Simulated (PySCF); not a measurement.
# doublet [BClF2]+: levels of theory compared

Wanted: a comparison of 6 runs (UHF/STO-3G, UHF/3-21G, UB3LYP/6-31G*, U-wB97M-V/aug-cc-pVDZ, UB2PLYP/aug-cc-pVDZ, UB3LYP/aug-cc-pVDZ) of doublet [BClF2]+. Input form: a Python script.

Program for the calculation: PySCF 2.14.0.

3 further runs of the same task are left out: 3 set aside as unsound or not needed. Runs told in other sessions of the task aren't counted.

## (1) The molecule

The species is [BClF2]+ (4 atoms), meant as a doublet with charge +1. SMILES of the parent species: `FB(F)Cl`. The coordinates come from a PBE0-D4/def2-TZVP relaxation. That shape belongs to the parent species and isn't relaxed for this state.

Bond lengths: F1–B2 1.310 Å, B2–F3 1.310 Å, B2–Cl4 1.740 Å. Angles: F1–B2–F3 119.0°, F1–B2–Cl4 120.5°, F3–B2–Cl4 120.5°.

## (2) A single-point energy at UHF/STO-3G (run 1)

run.py

```python
from pyscf import gto, scf

system = gto.M(
    atom='''
F     -0.173700    -1.254300    -0.546300
B     -0.067100    -0.041300    -0.062000
F     -1.011600     0.830100    -0.317700
Cl     1.307900     0.405300     0.905700
''',
    charge=1,
    max_memory=1860,
    basis='sto-3g',
    spin=1,
    verbose=3,
)

mf = scf.UHF(system)
mf.conv_tol = 1e-10
mf.kernel()
if not mf.converged:
    mf = mf.newton().run(mf.mo_coeff, mf.mo_occ)

etot = mf.e_tot
print(f'total energy: {etot:.8f} hartree')
```

Run with:

```console
$ OMP_NUM_THREADS=1 python run.py
```

The program printed:

```text
converged SCF energy = -674.801038847564  <S^2> = 0.75143264  2S+1 = 2.0014321
total energy: -674.80103885 hartree
```

It took 0.66 s on 1 thread of Arm Neoverse V1, shared host; peak memory 0.099 GiB.

## (3) The energy at UHF/3-21G (run 2)

mol.xyz

```xyz
4
BClF2
F     -0.173700    -1.254300    -0.546300
B     -0.067100    -0.041300    -0.062000
F     -1.011600     0.830100    -0.317700
Cl     1.307900     0.405300     0.905700
```

run.py

```python
from pyscf import gto, scf

molecule = gto.M(
    atom='mol.xyz',
    verbose=3,
    charge=1,
    basis='3-21g',
    max_memory=1860,
    spin=1,
)

myscf = scf.UHF(molecule)
myscf.conv_tol = 1e-10
myscf.kernel()
if not myscf.converged:
    myscf = myscf.newton().run(myscf.mo_coeff, myscf.mo_occ)

e_final = myscf.e_tot
print(f'total energy: {e_final:.8f} hartree')
```

Run with:

```console
$ OMP_NUM_THREADS=1 python run.py
```

The program printed:

```text
converged SCF energy = -679.365849579348  <S^2> = 0.75192228  2S+1 = 2.0019214
total energy: -679.36584958 hartree
```

It took 0.7 s on 1 thread of Arm Neoverse V1, shared host; peak memory 0.1 GiB.

## (4) The energy at UB3LYP/6-31G(d) (spherical functions) (run 3)

job.py

```python
from pyscf import gto, dft

mol = gto.M(
    atom=[
    ('F', (-0.173700, -1.254300, -0.546300)),
    ('B', (-0.067100, -0.041300, -0.062000)),
    ('F', (-1.011600, 0.830100, -0.317700)),
    ('Cl', (1.307900, 0.405300, 0.905700)),
],
    spin=1,
    max_memory=1860,
    verbose=4,
    charge=1,
    basis='6-31g*',
)

mf = dft.UKS(mol, xc='b3lyp')
mf.conv_tol = 1e-10
mf.grids.level = 5
mf.kernel()
if not mf.converged:
    mf = mf.newton().run(mf.mo_coeff, mf.mo_occ)

energy = mf.e_tot
print('Final energy', energy)
```

Run with:

```console
$ OMP_NUM_THREADS=1 python job.py
```

The program printed:

```text
PySCF version 2.14.0

[INPUT] num. atoms = 4
[INPUT] num. electrons = 39
[INPUT] charge = 1
[INPUT] spin (= nelec alpha-beta = 2S) = 1
[INPUT] symmetry False subgroup None
[INPUT] Mole.unit = angstrom
[INPUT] Symbol           X                Y                Z      unit          X                Y                Z       unit  Magmom
[INPUT]  1 F     -0.173700000000  -1.254300000000  -0.546300000000 AA   -0.328245427837  -2.370283478042  -1.032357381850 Bohr   0.0
[INPUT]  2 B     -0.067100000000  -0.041300000000  -0.062000000000 AA   -0.126800622958  -0.078045688945  -0.117163019723 Bohr   0.0
[INPUT]  3 F     -1.011600000000   0.830100000000  -0.317700000000 AA   -1.911646947610   1.568661656001  -0.600365989774 Bohr   0.0
[INPUT]  4 Cl     1.307900000000   0.405300000000   0.905700000000 AA    2.471572798319   0.765905998286   1.711524951019 Bohr   0.0

nuclear repulsion = 142.136300820628
number of shells = 26
number of NR pGTOs = 132
number of NR cGTOs = 60
basis = 6-31g*
ecp = {}

[... 83 lines left out ...]
converged SCF energy = -684.41821789729  <S^2> = 0.7526622  2S+1 = 2.0026604
Final energy -684.4182178972902
```

Run time: 15 s. Hardware: 1 thread of Arm Neoverse V1, shared host; peak memory 0.33 GiB.

Runs 4 to 5 aren't shown in full; the table further down has their settings and results.

## (5) The energy at UB3LYP/aug-cc-pVDZ (run 6)

calc.py

```python
from pyscf import gto, dft

system = gto.Mole()
system.atom = '''
F     -0.328245    -2.370283    -1.032357
B     -0.126801    -0.078046    -0.117163
F     -1.911647     1.568662    -0.600366
Cl     2.471573     0.765906     1.711525
'''
system.basis = 'aug-cc-pvdz'
system.spin = 1
system.unit = 'bohr'
system.charge = 1
system.verbose = 3
system.max_memory = 1860
system.build()

mf = dft.UKS(system, xc='b3lyp')
mf.conv_tol = 1e-10
mf.grids.level = 5
mf.kernel()
if not mf.converged:
    mf = mf.newton().run(mf.mo_coeff, mf.mo_occ)

etot = mf.e_tot
print('E = %.10f Eh' % etot)
```

Run with:

```console
$ OMP_NUM_THREADS=1 python calc.py
```

The program printed:

```text
WARN: HOMO -0.376949573176461 >= LUMO -0.376949573176462

converged SCF energy = -684.470050004906  <S^2> = 0.75286849  2S+1 = 2.0028664
E = -684.4700500049 Eh
```

Run time: 31 s. Hardware: 1 thread of Arm Neoverse V1, shared host; peak memory 0.49 GiB.

## (6) All runs side by side

```tsv
run	level	integration grid	nlc grid	energy (Eh)	HOMO energy (eV)	LUMO energy (eV)	⟨S²⟩	wall time
1	UHF/STO-3G	–	–	-674.801039	-20.88	-9.95	0.751	0.66 s
2	UHF/3-21G	–	–	-679.365850	-23.23	-11.15	0.752	0.7 s
3	UB3LYP/6-31G* (spherical functions)	5	–	-684.418218	-18.51	-15.85	0.753	15 s
4	U-wB97M-V/aug-cc-pVDZ	5	1	-684.379259	-21.47	-13.51	0.752	1.8 min
5	UB2PLYP/aug-cc-pVDZ	5	–	-684.155856	-20.66	-13.97	0.755	31 s
6	UB3LYP/aug-cc-pVDZ	5	–	-684.470050	-18.67	-15.99	0.753	31 s
```

## (7) Results

| quantity | value |
| --- | --- |
| run 6: total energy | -684.47005 Eh |
| run 6: HOMO energy (highest over α and β) | -18.67 eV |
| run 6: LUMO energy (lowest over α and β) | -15.99 eV |
| run 6: ⟨S²⟩ | 0.753 |

**Reading.** Totals of different functionals can't be ranked against each other. In run 1 the basis is minimal, so the values are rough. All runs together took 3.1 min, the longest 1.8 min.
